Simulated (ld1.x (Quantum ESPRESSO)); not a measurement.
**Pseudopotential generation for La: TM, PBEsol**

Aim: build the potential from the settings below, then test how well it stands in for the atom: other configurations, scattering, ghost states and the plane-wave cutoff that it needs.

The numbers are computed with ld1.x (Quantum ESPRESSO) 7.5 (PBEsol, scalar-relativistic, spin-unpolarised reference atom).

### 1 The atom and the settings

The settings as typed:

```
element                 : lanthanum (La, Z = 57)
type                    : norm-conserving Troullier–Martins (Kleinman–Bylander form)
frozen core             : [Xe]
valence charge          : 3
reference configuration : 4f0 5d1 6s2 6p0
partial waves           : 6s (bound): rc 4.05 bohr; 6p (bound, empty): rc 3.60 bohr; 5d (bound): rc 3.50 bohr; 4f (bound, empty): rc 1.30 bohr
local potential         : the f channel
core correction         : Bessel-smoothed model core inside 1.05 bohr
```

The outer shells as boxes (Hund's rule for the drawing; the calculation is spin-unpolarised):

```
[Xe] core
4f [  ][  ][  ][  ][  ][  ][  ]
5d [↑ ][  ][  ][  ][  ]
6s [↑↓]
6p [  ][  ][  ]
```

An earlier all-electron run gives the scale for the radii.

All-electron outer shells of the reference configuration (PBEsol, scalar-relativistic, ld1.x):

```
shell  level (eV)  outermost node (bohr)  outermost maximum (bohr)
   5s      -38.95                   0.77                      1.41
   5p      -22.40                   0.83                      1.58
   4f       -4.39                      –                      0.75
   6s       -3.70                   1.86                      3.79
   5d       -3.10                   0.95                      2.21
   6p       -1.34                   2.21                      4.93
```

### 2 Generating the potential

Contents of La.in:

```
 &input
   title='La', zed=57., rel=1, dft='PBESOL', iswitch=3,
   config='[Xe] 4f0 5d1 6s2 6p0',
   nld=4, rlderiv=4.40, eminld=-2.0, emaxld=5.0, deld=0.02
 /
 &inputp
   pseudotype=2, tm=.true., lloc=3,
   nlcc=.true., new_core_ps=.true., rcore=1.05,
   file_pseudopw='La.UPF', file_wfcaegen='ae.wfc', file_wfcncgen='nc.wfc', file_beta='beta', file_chi='chi'
 /
4
6S  1  0   2.00   0.00  4.05  4.05  0.0
6P  2  1   0.00   0.00  3.60  3.60  0.0
5D  3  2   1.00   0.00  3.50  3.50  0.0
4F  4  3   0.00   0.00  1.30  1.30  0.0
 &test
   configts(1)='4f0 5d1 6s2 6p0'
 /
```

Run with:

```sh
$ ld1.x < La.in > La.out
```

Output in La.out (without the banner and most projector matrices):

```text
     Program LD1 v.7.5
     --------------------------- All-electron run ----------------------------

     La
     scalar relativistic calculation

     atomic number is 57.00
     dft =PBESOL   lsd =0 sic =0 latt =0  beta=0.20 tr2=1.0E-14
     Exchange-correlation= PBESOL
                           (   1   4  10   8   0   0   0)
     mesh =1253 r(mesh) = 100.17801 a.u. xmin = -7.00 dx = 0.01250
     1 Ry =  13.60569312 eV, c = 137.03599908

     n l     nl                  e(Ry)          e(Ha)          e(eV)
     1 0     1S 1( 2.00)     -2846.9423     -1423.4712    -38734.6234
     2 0     2S 1( 2.00)      -453.2279      -226.6139     -6166.4793
     2 1     2P 1( 6.00)      -406.2622      -203.1311     -5527.4788
     3 0     3S 1( 2.00)       -96.9247       -48.4623     -1318.7272
     3 1     3P 1( 6.00)       -81.9297       -40.9648     -1114.7100
     4 0     4S 1( 2.00)       -19.5594        -9.7797      -266.1198
     4 1     4P 1( 6.00)       -14.6824        -7.3412      -199.7636
     3 2     3D 1(10.00)       -60.3741       -30.1871      -821.4321
     5 0     5S 1( 2.00)        -2.8626        -1.4313       -38.9478
     5 1     5P 1( 6.00)        -1.6463        -0.8232       -22.3991
     4 2     4D 1(10.00)        -7.6270        -3.8135      -103.7703
     4 3     4F 1( 0.00)        -0.3226        -0.1613        -4.3886
     5 2     5D 1( 1.00)        -0.2280        -0.1140        -3.1025
     6 0     6S 1( 2.00)        -0.2723        -0.1362        -3.7049
     6 1     6P 1( 0.00)        -0.0984        -0.0492        -1.3385

     final scf error:  5.7E-15 reached in  24 iterations

     Etot =  -16980.012292 Ry,   -8490.006146 Ha, -231024.836475 eV

     Ekin =   17960.356227 Ry,    8980.178114 Ha,  244363.095209 eV
     Encl =  -41099.905575 Ry,  -20549.952787 Ha, -559192.702637 eV
     Eh   =    6559.110629 Ry,    3279.555315 Ha,   89241.246379 eV
     Exc  =    -399.573574 Ry,    -199.786787 Ha,   -5436.475427 eV

     normalization and overlap integrals

     s(1S/1S) =  1.000000  <r> =   0.0251  <r2> =    0.0009  r(max) =   0.0161
     s(2S/2S) =  1.000000  <r> =   0.1075  <r2> =    0.0136  r(max) =   0.0914
     s(2P/2P) =  1.000000  <r> =   0.0943  <r2> =    0.0108  r(max) =   0.0729
     s(3S/3S) =  1.000000  <r> =   0.2853  <r2> =    0.0930  r(max) =   0.2610
     s(3P/3P) =  1.000000  <r> =   0.2833  <r2> =    0.0930  r(max) =   0.2546
     s(4S/4S) =  1.000000  <r> =   0.6544  <r2> =    0.4830  r(max) =   0.6108
     s(4P/4P) =  1.000000  <r> =   0.6933  <r2> =    0.5464  r(max) =   0.6341
     s(3D/3D) =  1.000000  <r> =   0.2600  <r2> =    0.0798  r(max) =   0.2111
     s(5S/5S) =  1.000000  <r> =   1.5559  <r2> =    2.7192  r(max) =   1.4112
     s(5P/5P) =  1.000000  <r> =   1.8038  <r2> =    3.6879  r(max) =   1.5792
     s(4D/4D) =  1.000000  <r> =   0.7679  <r2> =    0.6838  r(max) =   0.6750
     s(4F/4F) =  1.000000  <r> =   1.1800  <r2> =    1.8728  r(max) =   0.7460
     s(5D/5D) =  1.000000  <r> =   2.9998  <r2> =   10.8431  r(max) =   2.2132
     s(6S/6S) =  1.000000  <r> =   4.3979  <r2> =   21.8586  r(max) =   3.7884
     s(6P/6P) =  1.000000  <r> =   5.9146  <r2> =   40.0652  r(max) =   4.9256

     ------------------------ End of All-electron run ------------------------

     --------------------- Generating NC pseudopotential ---------------------

      Generating local pot.: lloc=3, matching radius rcloc =   1.3000

      Computing core charge for nlcc:

       r > 1.06 : true rho core
      Core charge pseudized with two Bessel functions
      Integrated core pseudo-charge :  28.95

      Wfc   6S  rcut= 4.083  Using Troullier-Martins method

      Wfc   6P  rcut= 3.604  Using Troullier-Martins method

      Wfc   5D  rcut= 3.515  Using Troullier-Martins method

     ------------------- End of pseudopotential generation -------------------

     [... the all-electron block is printed once more ...]


     Computing logarithmic derivative in   4.37418
     Computing logarithmic derivative in   4.37418
     Computing the partial wave expansion
     R is outside the sphere for l=    0 j= 0.00
     R is outside the sphere for l=    1 j= 0.00
     R is outside the sphere for l=    2 j= 0.00
       no projector for channel:   3

     ---------------------- Testing the pseudopotential ----------------------

     La
     scalar relativistic calculation

     atomic number is 57.00   valence charge is  3.00
     dft =PBESOL   lsd =0 sic =0 latt =0  beta=0.20 tr2=1.0E-14
     mesh =1253 r(mesh) = 100.17801 xmin = -7.00 dx = 0.01250

     n l     nl             e AE (Ry)        e PS (Ry)    De AE-PS (Ry)
     4 3     4F   1( 0.00)       -0.32255       -0.32252       -0.00004
     3 2     5D   1( 1.00)       -0.22803       -0.22803        0.00000
     1 0     6S   1( 2.00)       -0.27231       -0.27231        0.00000
     2 1     6P   1( 0.00)       -0.09838       -0.09838       -0.00000

     eps = 1.0E-15  iter =  4

     Etot =  -16980.012292 Ry,   -8490.006146 Ha, -231024.836475 eV
     Etotps =   -68.562777 Ry,     -34.281388 Ha,    -932.844098 eV

     Ekin =       1.728240 Ry,       0.864120 Ha,      23.513908 eV
     Encl =      -6.031244 Ry,      -3.015622 Ha,     -82.059260 eV
     Ehrt =       2.052894 Ry,       1.026447 Ha,      27.931051 eV
     Ecxc =     -67.257099 Ry,     -33.628549 Ha,    -915.079443 eV
     (Ecc =     -65.906102 Ry,     -32.953051 Ha,    -896.698193 eV)
     Epseu=       0.944432 Ry,       0.472216 Ha,      12.849646 eV

     ---------------------- End of pseudopotential test ----------------------
```

Wall time 1.9 s (1 thread of Neoverse-V1, shared host). (Generation and the later configuration tests together.)

Partial waves on a coarse radial grid (AE all-electron, PS pseudo):

```tsv
r (bohr)	5d AE	5d PS
0.202	0.1579	0.0026
0.405	-0.1635	0.0198
0.607	-0.2730	0.0619
0.810	-0.1420	0.1325
1.012	0.0644	0.2258
1.215	0.2588	0.3308
1.418	0.4101	0.4324
1.620	0.5142	0.5169
1.822	0.5777	0.5768
2.025	0.6097	0.6105
2.228	0.6182	0.6206
2.430	0.6106	0.6131
2.632	0.5925	0.5941
2.835	0.5678	0.5685
3.037	0.5397	0.5399
3.240	0.5098	0.5098
3.442	0.4794	0.4794
3.645	0.4490	0.4490
3.847	0.4194	0.4194
4.050	0.3905	0.3905
4.252	0.3628	0.3628
4.455	0.3362	0.3362
4.658	0.3108	0.3108
4.860	0.2869	0.2869
5.062	0.2643	0.2643
5.265	0.2429	0.2429
```

[end of part 1 of 2]
